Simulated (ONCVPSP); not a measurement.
# Pseudopotential generation for phosphorus: ONCV, PBEsol

Do these settings give a usable potential? It is generated, then checked for transferability, scattering, ghosts and hardness.

The numbers are computed with ONCVPSP 4.0.1.1 (patched build) (PBEsol, scalar-relativistic, spin-unpolarised reference atom).

## (1) Settings

Typed settings, in words:

```
element                 : phosphorus (P, Z = 15)
type                    : optimised norm-conserving Vanderbilt (ONCV)
frozen core             : [Ne]
valence charge          : 5
reference configuration : 3s2 3p3
partial waves           : 3s: rc 1.15 bohr, ncon 3, nbas 7, qcut 6.4 1/bohr, 2 projectors, debl 3.3 Ha; 3p: rc 1.75 bohr, ncon 5, nbas 10, qcut 5.6 1/bohr, 2 projectors, debl 3.2 Ha
local potential         : polynomial inside 0.80 bohr (lpopt 5, dvloc0 -1 Ha)
core correction         : Teter function fitted to the true core (icmod 2), fcfact 0.75
```

The outer shells as boxes (Hund's rule for the drawing; the calculation is spin-unpolarised):

```
[Ne] core
3s [↑↓]
3p [↑ ][↑ ][↑ ]
```

## (2) Generation

Input file P.dat:

```
# ATOM AND REFERENCE CONFIGURATION
# atsym  z   nc   nv     iexc    psfile
  P 15.00    3    2  -116133      upf
#
#   n    l    f
    1    0    2.00
    2    0    2.00
    2    1    6.00
    3    0    2.00
    3    1    3.00
#
# PSEUDOPOTENTIAL AND OPTIMIZATION
# lmax
    1
#
#   l,   rc,      ep,       ncon, nbas, qcut
    0    1.15    0.00    3    7    6.40
    1    1.75    0.00    5   10    5.60
#
# LOCAL POTENTIAL
# lloc, lpopt,  rc(5),   dvloc0
    4    5    0.80   -1.00
#
# VANDERBILT-KLEINMAN-BYLANDER PROJECTORs
# l, nproj, debl
    0    2    3.30
    1    2    3.20
#
# MODEL CORE CHARGE
# icmod, fcfact, rcfact
    2    0.75    0.95
#
# LOG DERIVATIVE ANALYSIS
# epsh1, epsh2, depsh
   -2.00    5.00    0.02
#
# OUTPUT GRID
# rlmax, drl
    6.00    0.01
#
# TEST CONFIGURATIONS
# ncnf
    4
# nvcnf
#   n    l    f
    2
    3    0    2.00
    3    1    2.00
#
    2
    3    0    2.00
    3    1    1.00
#
    2
    3    0    2.00
    3    1    0.00
#
    2
    3    0    1.00
    3    1    4.00
#
```

Command:

```
$ oncvpsp.x < P.dat > P.out
```

What the program wrote to P.out (without the consistency checks and plot data):

```text
ONCVPSP  (Optimized Norm-Conservinng Vanderbilt PSeudopotential)
scalar-relativistic version 4.0.1.1, modified

#   n    l    f        energy (Ha)
    1    0    2.00    -7.6448628E+01
    2    0    2.00    -6.3785399E+00
    2    1    6.00    -4.5690766E+00
    3    0    2.00    -5.1144803E-01
    3    1    3.00    -2.0137692E-01

Reference configufation results
  iterations    25
  all-electron total energy (Ha)   -3.41313405D+02

Begin loop to  construct optimized pseudo wave functions
and semi-local pseudopoentials for all angular momenta

   Wellstate for l =  0  n =  5
     eigenvalue =   2.7886
     asymptotic potential =   3.2886
     half-point radius =  3.1243

Calculating optimized projector #   1

 for l=   0

    Fraction of norm inside rc  0.126278
    Optimizing pswf for qcut=   6.40 a_B^-1,  ecut=  20.47 Ha
    Residual kinetic energy error=  1.52D-03 Ha

    Energy error per electron        Cutoff
         Ha          eV             Ha
         0.01000     0.27211        6.84
         0.00100     0.02721       24.53
         0.00010     0.00272      107.64
         0.00001     0.00027      198.61

Calculating optimized projector #   2

 for l=   0

    Fraction of norm inside rc  0.071697
    Optimizing pswf for qcut=   6.40 a_B^-1,  ecut=  20.47 Ha
    Residual kinetic energy error=  2.92D-03 Ha

    Energy error per electron        Cutoff
         Ha          eV             Ha
         0.01000     0.27211       14.17
         0.00100     0.02721       52.02
         0.00010     0.00272      169.75
         0.00001     0.00027      199.03

   Wellstate for l =  1  n =  5
     eigenvalue =   2.9986
     asymptotic potential =   3.4986
     half-point radius =  3.2624

Calculating optimized projector #   1

 for l=   1

    Fraction of norm inside rc  0.301154
    Optimizing pswf for qcut=   5.60 a_B^-1,  ecut=  15.66 Ha
    Residual kinetic energy error=  7.26D-06 Ha

    Energy error per electron        Cutoff
         Ha          eV             Ha
         0.01000     0.27211        2.99
         0.00100     0.02721        5.18
         0.00010     0.00272       11.93
         0.00001     0.00027       15.28

Calculating optimized projector #   2

 for l=   1

    Fraction of norm inside rc  0.127998
    Optimizing pswf for qcut=   5.60 a_B^-1,  ecut=  15.66 Ha
    Residual kinetic energy error=  1.70D-04 Ha

    Energy error per electron        Cutoff
         Ha          eV             Ha
         0.01000     0.27211        7.03
         0.00100     0.02721       11.56
         0.00010     0.00272       41.24
         0.00001     0.00027      131.06

Construct Vanderbilt / Kleinmman-Bylander projectors

B matrix Hermiticity error, ll=   0
   1   2   -1.5189E-04

  Orthonormal projector coefficients -2.2405E+01  5.8461E+00

B matrix Hermiticity error, ll=   1
   1   2   -1.3666E-04

  Orthonormal projector coefficients  6.0570E+00  5.4444E-01

Model core correction analysis
  based on d2Exc/dn_idn_j

d2excae - all-electron derivatives

   -3.594045D-02   -2.851755D-02
   -2.851907D-02   -2.687498D-02

d2excps - pseudofunction derivatives with no core correction

   -3.867728D-02   -3.011991D-02
   -3.012197D-02   -2.790801D-02

rms 2nd derivative error    1.850287E-03

amplitude prefactor, scale prefactor
   22.1700    1.0642

d2excps - pseudofunction derivatives with core correction

   -3.660584D-02   -2.916914D-02
   -2.917117D-02   -2.735367D-02

rms 2nd derivative error    6.167884E-04

Pseudoatom total energy   -6.419896

Diagnostic tests using Vanderbilt-Kleinman-Bylander pseudopotentials
  1 or more projectors used as specified by nproj input data

   l    rcore       rmatch      e in        delta e   norm test  slope test

   0   1.1522615   1.1872467  -0.5114480  -0.0000736   0.9999300   1.0002229
run_diag: lschvkbbe ERROR   2   1   0  60  2.78855198E+00  2.45969678E+00
   0   1.1522615   1.1872467   2.7885520  -0.3288552   0.0770676   0.0982579

   1   1.7514983   1.8046776  -0.2013769  -0.0000001   1.0000186   0.9999405
   1   1.7514983   1.8046776   2.9986231   0.0000244   1.0001890   1.0001890

 Testing for bound ghosts
   n   l    E NL Schr. Eq   E Basis Diag.   E Cutoff

       0                       -9.333044    195.07  WARNING - GHOST(-)
   1   0       -0.511522       -0.444081    195.07

   2   1       -0.201377       -0.187654    162.41

 Testing for highly-localized positive-energy ghosts
       l    <radius>/rc     E Basis Diag.   E Cutoff

Test configuration 0

   n   l     f        eae           eps        diff
   1   0  2.0000  -76.44862841
   2   0  2.0000   -6.37853986
   2   1  6.0000   -4.56907659
   3   0  2.0000   -0.51144803   -0.51152159   -7.36D-05
   3   1  3.0000   -0.20137692   -0.20137700   -7.75D-08

    Total energies and differences
      AE_ref= -3.41313405D+02  AE_tst= -3.41313405D+02  dif=  0.00D+00
      PS_ref= -6.41989585D+00  PS_tst= -6.41989585D+00  dif=  6.22D-15
      PSP excitation error= -6.22D-15

Test configuration 1

   n   l     f        eae           eps        diff
   1   0  2.0000  -76.84685028
   2   0  2.0000   -6.76886262
   2   1  6.0000   -4.96014388
   3   0  2.0000   -0.85361955   -0.85346660    1.53D-04
   3   1  2.0000   -0.52112793   -0.52094200    1.86D-04

    Total energies and differences
      AE_ref= -3.41313405D+02  AE_tst= -3.40957002D+02  dif=  3.56D-01
      PS_ref= -6.41989585D+00  PS_tst= -6.06353382D+00  dif=  3.56D-01
      PSP excitation error=  4.13D-05

Test configuration 2

   n   l     f        eae           eps        diff
   1   0  2.0000  -77.33751556
   2   0  2.0000   -7.24264896
   2   1  6.0000   -5.43541786
   3   0  2.0000   -1.24568710   -1.24475915    9.28D-04
   3   1  1.0000   -0.89082118   -0.88985780    9.63D-04

    Total energies and differences
      AE_ref= -3.41313405D+02  AE_tst= -3.40254658D+02  dif=  1.06D+00
      PS_ref= -6.41989585D+00  PS_tst= -5.36165696D+00  dif=  1.06D+00
      PSP excitation error=  5.08D-04

Test configuration 3

   n   l     f        eae           eps        diff
   1   0  2.0000  -77.91121725
   2   0  2.0000   -7.78884826
   2   1  6.0000   -5.98397377
   3   0  2.0000   -1.67407012   -1.67133605    2.73D-03

    Total energies and differences
      AE_ref= -3.41313405D+02  AE_tst= -3.39162989D+02  dif=  2.15D+00
      PS_ref= -6.41989585D+00  PS_tst= -4.27172701D+00  dif=  2.15D+00
      PSP excitation error=  2.25D-03

Test configuration 4

   n   l     f        eae           eps        diff
   1   0  2.0000  -76.50625295
   2   0  2.0000   -6.43484069
   2   1  6.0000   -4.62487762
   3   0  1.0000   -0.53739209   -0.53760495   -2.13D-04
   3   1  4.0000   -0.22212799   -0.22208991    3.81D-05

    Total energies and differences
      AE_ref= -3.41313405D+02  AE_tst= -3.41000694D+02  dif=  3.13D-01
      PS_ref= -6.41989585D+00  PS_tst= -6.10701534D+00  dif=  3.13D-01
      PSP excitation error= -1.69D-04
```

Run time: 4.6 s. Hardware: 1 thread of Neoverse-N1, shared host.

All-electron and pseudo partial waves u(r) = r·R(r), from the program's wave files:

```
r (bohr)    3p AE   3p PS    3s AE   3s PS
   0.088  -0.1104  0.0040   0.1496  0.0328
   0.175  -0.2386  0.0157  -0.1157  0.0663
   0.262  -0.2949  0.0351  -0.3135  0.1006
   0.350  -0.2821  0.0622  -0.3757  0.1356
   0.438  -0.2211  0.0963  -0.3289  0.1723
   0.525  -0.1337  0.1363  -0.2176  0.2130
   0.612  -0.0340  0.1816  -0.0749  0.2602
   0.700   0.0696  0.2319   0.0780  0.3138
   0.788   0.1696  0.2851   0.2251  0.3712
   0.875   0.2611  0.3393   0.3566  0.4319
   0.962   0.3435  0.3932   0.4703  0.4982
   1.050   0.4168  0.4460   0.5661  0.5710
   1.138   0.4801  0.4956   0.6430  0.6431
   1.225   0.5329  0.5401   0.7014  0.7015
   1.312   0.5763  0.5791   0.7438  0.7438
   1.400   0.6113  0.6121   0.7719  0.7719
   1.487   0.6377  0.6379   0.7872  0.7872
   1.575   0.6572  0.6572   0.7919  0.7919
   1.662   0.6700  0.6699   0.7875  0.7875
   1.750   0.6772  0.6772   0.7758  0.7758
   1.838   0.6794  0.6794   0.7581  0.7581
   1.925   0.6773  0.6773   0.7361  0.7361
   2.012   0.6717  0.6717   0.7107  0.7106
   2.100   0.6630  0.6630   0.6824  0.6823
   2.188   0.6517  0.6517   0.6523  0.6523
   2.275   0.6385  0.6385   0.6216  0.6215
```

Densities times 4π (e/bohr³); a dash where the program caps the true core:

```
r (bohr)  pseudo valence  true core  model core
   0.088          0.2837          –       25.19
   0.262          0.3486          –       21.55
   0.438          0.4544          –       15.64
   0.612          0.6258       25.1       9.601
   0.788          0.8366      7.376       4.835
   0.962           1.038      2.131       1.965
   1.138           1.208     0.6056      0.5956
   1.312           1.227     0.1761      0.1228
   1.487           1.113    0.05128     0.01197
   1.662          0.9366    0.01506   1.988e-05
   1.838          0.7501   0.004422   0.0005385
   2.012          0.5838   0.001331   0.0002378
   2.188          0.4439  0.0003985    5.19e-06
```

## (3) The configuration tests of the same run

The tests as a table, with energies relative to 3s2 3p3.

```tsv
valence configuration	charge	ΔE all-electron (eV)	error AE − PS (meV)
3s2 3p2	+1	9.698	+1.1
3s2 3p1	+2	28.810	+14
3s2 3p0	+3	58.516	+61
3s1 3p4	0	8.509	-4.6
```

## (4) Logarithmic derivatives

Taken from the files of the generation run. The phase is arctan(r·R′/R) of the radial function R, unwrapped, with energies in Ha. A pole is an energy at which the radial function vanishes at the test radius. The pseudo phase is shifted by a multiple of π to meet the all-electron one at the reference energy. Levels narrower than the energy grid can be missing from the poles. The last column is the largest difference on the grid between −0.5 and +0.5 Ha.

| channel | radius (bohr) | reference (Ha) | poles AE | poles PS | window around the reference with phases within 0.05 rad (Ha) | largest difference near zero (rad) |
| --- | --- | --- | --- | --- | --- | --- |
| s | 1.17 | -0.51 | none | none | the whole range | 0.001 |
| p | 1.77 | -0.20 | 1.82 | 1.82 | below 4.4 | 0.000 |

Phases (rad) along the scan:

```csv
E (Ha),s AE,s PS,p AE,p PS
-1.98,0.876,0.872,1.072,1.069
-1.62,0.772,0.770,0.961,0.958
-1.26,0.639,0.638,0.772,0.769
-0.90,0.469,0.468,0.421,0.419
-0.54,0.254,0.254,-0.176,-0.177
-0.18,0.003,0.002,-0.761,-0.761
0.18,-0.261,-0.263,-1.102,-1.102
0.54,-0.505,-0.507,-1.288,-1.288
0.90,-0.709,-0.710,-1.402,-1.402
1.26,-0.869,-0.870,-1.480,-1.481
1.62,-0.994,-0.994,-1.541,-1.542
1.98,-1.090,-1.091,-1.593,-1.594
2.34,-1.167,-1.167,-1.642,-1.642
2.70,-1.228,-1.228,-1.692,-1.692
3.06,-1.279,-1.279,-1.751,-1.751
3.42,-1.321,-1.321,-1.827,-1.828
3.78,-1.357,-1.357,-1.942,-1.946
4.14,-1.387,-1.388,-2.148,-2.166
4.50,-1.414,-1.416,-2.598,-2.685
4.86,-1.438,-1.440,-3.424,-3.597
```

## (5) Plane-wave cutoff and ghosts

From the same output: the cutoffs (Ha) at which the residual kinetic energy of the hardest occupied pseudo-wave falls to 1 and 0.1 mHa per electron are 25 Ha and 108 Ha.

The program's own ghost test: GHOST(-) flagged for s at -254.0 eV; no localised positive-energy state flagged.

Cutoff (Ha) at which the first wave of each channel reaches a given error (Ha per electron):

```csv
error,s,p
1.0e-02,6.8,3.0
3.2e-03,16.5,3.8
1.0e-03,24.5,5.2
3.2e-04,67.6,9.8
1.0e-04,107.6,11.9
3.2e-05,125.1,13.6
1.0e-05,198.6,15.3
```

## (6) Summary of results

```
                                                quantity                 value
  cutoffs for 1 and 0.1 mHa per electron, occupied waves      25 Ha and 108 Ha
                                            bound ghosts       s at -253.97 eV
                                          GHOST(+) flags    none at low energy
                            largest test error (AE − PS)  +61 meV, for 3s2 3p0
largest phase difference near zero energy, channels read             0.001 rad
 rms error of d²Exc/dn², without and with the model core     1.85 and 0.62 mHa
```

**Reading.** A bound ghost (s) makes it unfit for use: electrons can fall into a state that the atom doesn't have. The worst unpolarised test, 3s2 3p0, is off by 61 meV on 58.5 eV; by total energies transferability rates as fair. That test lies far up in energy; among those under 40 eV, nearer to bonding, the largest error is 14 meV. By its cutoff, 25 Ha for the looser tolerance, it is of middling hardness. The tighter tolerance needs 108 Ha, and converged work needs a cutoff nearer that. At the looser tolerance the 3s wave is the slowest; 3p needs 5 Ha. Near zero energy the phases of the channels with partial waves agree within 0.001 rad. These are tests on the free atom; a crystal test is still owed.
